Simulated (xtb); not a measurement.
# C2H7FSi2 (SMILES F[C@@H]1C[Si@@H]1[SiH3]) at GFN1-xTB

What is the vertical ionisation energy of C2H7FSi2 at GFN1-xTB? 

Program for the calculation: xtb 6.7.1.

5 further runs of the same task are left out: 5 set aside as unsound or not needed.

## 1. Starting point

The species is C2H7FSi2 (12 atoms), meant as a singlet with charge 0. SMILES: `F[C@@H]1C[Si@@H]1[SiH3]`. The coordinates come from a GFN2-xTB relaxation.

Bond lengths: F1–C2 1.380 Å, C2–C3 1.518 Å, C2–Si4 1.906 Å, C3–Si4 1.899 Å, Si4–Si5 2.295 Å, C2–H6 1.084 Å, C3–H7 1.081 Å, C3–H8 1.081 Å, Si4–H9 1.463 Å, Si5–H10 1.467 Å, Si5–H11 1.464 Å, Si5–H12 1.464 Å. Some angles: F1–C2–C3 114.8°, F1–C2–Si4 118.1°, C3–C2–Si4 66.3°, C2–C3–Si4 66.7°, C2–Si4–C3 47.0°, C2–Si4–Si5 117.4°, C3–Si4–Si5 119.3°, F1–C2–H6 108.1°, C3–C2–H6 118.0°, Si4–C2–H6 125.8°.

## 2. Energy and gradient at GFN1-xTB

Contents of input.xyz:

```xyz
12

F      2.09276     0.50337    -0.40393
C      1.28453     0.59844     0.70999
C      0.76613    -0.72811     1.23413
Si    -0.59322     0.36383     0.48104
Si    -1.35003    -0.08592    -1.63835
H      1.75878     1.27292     1.41432
H      0.85863    -0.87122     2.30112
H      1.11267    -1.59295     0.68497
H     -1.28943     1.09913     1.53735
H     -2.80819    -0.23043    -1.57868
H     -1.04532     0.99951    -2.57247
H     -0.78731    -1.32855    -2.16950
```

Command:

```
$ xtb input.xyz --json --grad --gfn 1 > out.txt
```

Output:

```text
* xtb version 6.7.1
[...]
          :  # basis functions                  46          :
[...]
          :  # electrons                        30          :
[...]
          :  Hamiltonian                  GFN1-xTB          :
[...]
          :  net charge                          0          :
          :  unpaired electrons                  0          :
[...]
   *** convergence criteria satisfied after 10 iterations ***
[...]
         ::                     SUMMARY                     ::
         :::::::::::::::::::::::::::::::::::::::::::::::::::::
         :: total energy             -16.779609082981 Eh    ::
         :: gradient norm              0.036973664081 Eh/a0 ::
         :: HOMO-LUMO gap              2.972403857838 eV    ::
         ::.................................................::
         :: SCC energy               -16.918033604090 Eh    ::
         :: -> electrostatic           0.026963432524 Eh    ::
         :: repulsion energy           0.142613146123 Eh    ::
         :: dispersion energy         -0.004188625014 Eh    ::
         :: halogen bond corr.         0.000000000000 Eh    ::
         :: add. restraining           0.000000000000 Eh    ::
         :: total charge              -0.000000000000 e     ::
         :::::::::::::::::::::::::::::::::::::::::::::::::::::
[...]
        15        2.0000           -0.3948477             -10.7444 (HOMO)
        16                         -0.2856139              -7.7719 (LUMO)
[...]
     #   Z sym  total        # sym  WBO       # sym  WBO       # sym  WBO
 ---------------------------------------------------------------------------
     1   9 F    1.015 --     2 C    0.877
     2   6 C    3.807 --     4 Si   0.958     6 H    0.950     3 C    0.929
                             1 F    0.877
     3   6 C    3.945 --     4 Si   1.009     7 H    0.944     8 H    0.940
                             2 C    0.929
     4  14 Si   4.196 --     5 Si   1.013     3 C    1.009     2 C    0.958
                             9 H    0.897
     5  14 Si   3.962 --     4 Si   1.013    10 H    0.909    11 H    0.908
                            12 H    0.904
     6   1 H    1.014 --     2 C    0.950
     7   1 H    1.000 --     3 C    0.944
     8   1 H    0.999 --     3 C    0.940
     9   1 H    0.995 --     4 Si   0.897
[...]
          | TOTAL ENERGY              -16.779609082981 Eh   |
          | GRADIENT NORM               0.036973664081 Eh/α |
          | HOMO-LUMO GAP               2.972403857838 eV   |
           -------------------------------------------------
[...]
```

Standard error:

```text
normal termination of xtb
```

Run time: 0.051 s. Hardware: 1 thread of Intel Xeon Platinum 8259CL at 2.50GHz (Skylake/Cascade Lake), shared host.

## 3. The doublet cation

Contents of .CHRG:

```
1
```

Contents of .UHF:

```
1
```

Contents of coord:

```
$coord
      3.954743244572      0.951231439353     -0.763317073520  f
      2.427409898866      1.130887702021      1.341686651223  c
      1.447775875860     -1.375928488601      2.332167702184  c
     -1.121023331650      0.687539055923      0.909033854990  si
     -2.551186960029     -0.162365268628     -3.096032796281  si
      3.323612513469      2.405470178559      2.672677452581  h
      1.622575542387     -1.646367194296      4.348486579899  h
      2.102641567087     -3.010239230223      1.294405703585  h
     -2.436669556876      2.077054675360      2.905170457693  h
     -5.306710005913     -0.435449590898     -2.983272838424  h
     -1.975368512594      1.888800158825     -4.861263763816  h
     -1.487800275179     -2.510595642872     -4.099760827376  h
$end
```

Command:

```
$ xtb --gfn 1 --json --grad -- coord > run.log 2> xtb.err
```

Output:

```text
* xtb version 6.7.1
[...]
          :  # basis functions                  46          :
[...]
          :  # electrons                        29          :
[...]
          :  Hamiltonian                  GFN1-xTB          :
[...]
          :  net charge                          1          :
          :  unpaired electrons                  1          :
[...]
   *** convergence criteria satisfied after 12 iterations ***
[...]
         ::                     SUMMARY                     ::
         :::::::::::::::::::::::::::::::::::::::::::::::::::::
         :: total energy             -16.284229356924 Eh    ::
         :: gradient norm              0.075960246881 Eh/a0 ::
         :: HOMO-LUMO gap              3.433158060735 eV    ::
         ::.................................................::
         :: SCC energy               -16.422653878029 Eh    ::
         :: -> electrostatic           0.115444752331 Eh    ::
         :: repulsion energy           0.142613146119 Eh    ::
         :: dispersion energy         -0.004188625014 Eh    ::
         :: halogen bond corr.         0.000000000000 Eh    ::
         :: add. restraining           0.000000000000 Eh    ::
         :: total charge               1.000000000000 e     ::
         :::::::::::::::::::::::::::::::::::::::::::::::::::::
[...]
        15        1.0038           -0.5983562             -16.2821 (HOMO)
        16                         -0.4721899             -12.8489 (LUMO)
[...]
     #   Z sym  total        # sym  WBO       # sym  WBO       # sym  WBO
 ---------------------------------------------------------------------------
     1   9 f    1.157 --     2 c    0.967
     2   6 c    3.745 --     3 c    1.089     1 f    0.967     6 h    0.922
                             4 si   0.694
     3   6 c    3.910 --     2 c    1.089     8 h    0.916     7 h    0.914
                             4 si   0.830
     4  14 si   3.747 --     5 si   0.942     9 h    0.887     3 c    0.830
                             2 c    0.694
     5  14 si   3.759 --     4 si   0.942    11 h    0.882    10 h    0.879
                            12 h    0.875
     6   1 h    0.993 --     2 c    0.922
     7   1 h    0.983 --     3 c    0.914
     8   1 h    0.986 --     3 c    0.916
     9   1 h    0.994 --     4 si   0.887
[...]
          | TOTAL ENERGY              -16.284229356924 Eh   |
          | GRADIENT NORM               0.075960246881 Eh/α |
          | HOMO-LUMO GAP               3.433158060735 eV   |
           -------------------------------------------------
[...]
```

Standard error:

```text
normal termination of xtb
```

Run time: 0.051 s. Hardware: 1 thread of Intel Xeon Platinum 8259CL at 2.50GHz (Skylake/Cascade Lake), shared host.

## 4. Results

Level: GFN1-xTB.

| quantity | value |
| --- | --- |
| singlet C2H7FSi2: total energy | -16.77961 Eh |
| singlet C2H7FSi2: dipole moment | 2.40 D |
| singlet C2H7FSi2: HOMO energy | -10.74 eV |
| singlet C2H7FSi2: LUMO energy | -7.77 eV |
| singlet C2H7FSi2: HOMO–LUMO gap | 2.97 eV |
| singlet C2H7FSi2: dispersion energy | -11.00 kJ/mol |
| singlet C2H7FSi2: largest force on an atom | 1.337 eV/Å |
| doublet cation: total energy | -16.28423 Eh |
| doublet cation: HOMO energy (partly filled) | -16.28 eV |
| doublet cation: LUMO energy | -12.85 eV |
| doublet cation: dispersion energy | -11.00 kJ/mol |
| doublet cation: largest force on an atom | 2.727 eV/Å |
| vertical ionisation energy (to the doublet cation) | 13.480 eV |

Removing an electron at fixed nuclei costs 13.48 eV (311 kcal/mol). The largest force (singlet C2H7FSi2) is 1.34 eV/Å: the shape isn't a stationary point for this species at this level. xTB total energies overstate such differences by several eV unless an empirical shift is taken off; none is applied here. Mulliken charges (singlet C2H7FSi2) run from -0.29 on F1 to +0.23 on Si5.
